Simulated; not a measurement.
Debugging a ladder of methods at one geometry of CH₆BNS, SMILES CNBS (Python API).

Script `run_methods.py`:
```python
'''CH6BNS at several levels of theory.'''

import dft as az

GEOMETRY = '''
C    -1.02590    0.45370   -0.41510
N    -0.70150   -0.39950    0.66570
B     0.77970   -0.34250    0.89030
S     2.09340   -0.96190   -0.40510
H    -0.60140    0.17780   -1.40310
H    -2.17660    0.48400   -0.55970
H    -0.76320    1.55020   -0.18690
H    -0.89750   -1.35790    0.37770
H     1.23000    0.03720    1.99070
H     2.14600    0.30770   -0.95160
'''

mol = az.Crystal.molecule()
for line in GEOMETRY.strip().splitlines():
    symbol, *xyz = line.split()
    mol = mol.atom(symbol, [float(v) for v in xyz])

setup = mol.calculation().basis(gaussian='def2-SVP')

methods = ['mp2', 'ccsd', 'ccsd_t']
batch = az.Session.batch([setup.correlation(m).input() for m in methods])
reports = sorted(batch.execute().molecular_reports, key=lambda each: each['member'])
print(f'Hartree-Fock reference {reports[0]["reference_energy_ev"] / 27.211386246:.6f} Ha')
best = reports[-1]['free_energy_ev'] - reports[-1]['reference_energy_ev']
for method, each in zip(methods, reports):
    gained = each['free_energy_ev'] - each['reference_energy_ev']
    print(f'{method:8s} total {each["free_energy_ev"] / 27.211386246:.6f} Ha  correlation {gained:9.4f} eV  ({100 * gained / best:.1f} % of the last)')
```

```console
$ python run_methods.py
Traceback (most recent call last):
  File "run_methods.py", line 27, in <module>
    reports = sorted(batch.execute().molecular_reports, key=lambda each: each['member'])
                     ^^^^^^^^^^^^^
AttributeError: 'dft.Session' object has no attribute 'execute'
$ echo $?
1
```

Find the fault and give the corrected script.

The fault: a session has to be planned before it's executed. The change:

```diff
--- before
+++ after
@@ -26,3 +26,3 @@
 batch = az.Session.batch([setup.correlation(m).input() for m in methods])
-reports = sorted(batch.execute().molecular_reports, key=lambda each: each['member'])
+reports = sorted(batch.plan().execute().molecular_reports, key=lambda each: each['member'])
 print(f'Hartree-Fock reference {reports[0]["reference_energy_ev"] / 27.211386246:.6f} Ha')
```

After the fix:

`python run_methods.py` gives:
```text
Hartree-Fock reference -517.803610 Ha
mp2      total -518.333562 Ha  correlation  -14.4207 eV  (88.4 % of the last)
ccsd     total -518.385849 Ha  correlation  -15.8435 eV  (97.2 % of the last)
ccsd_t   total -518.402831 Ha  correlation  -16.3056 eV  (100.0 % of the last)
```

What to keep in mind:
- Total energies depend on the basis set; only differences at equal settings carry meaning.
- The geometry is a force-field or estimated start, not a minimum of this method, and the basis set is short of its limit. A lower total doesn't mark the better method: functionals have no common bound, and MP2 and coupled cluster aren't variational.
- Inner cores stay frozen, so this is valence correlation.

Timing: of two timed runs behind this (inputs of 10 atoms; 1 unconverged or failed), the shorter lasted 0.4 s of wall time and the longer 11 s, on one thread of Intel Xeon at 2.3 GHz. The hosts were shared, so the times are rough. The program was a development build.
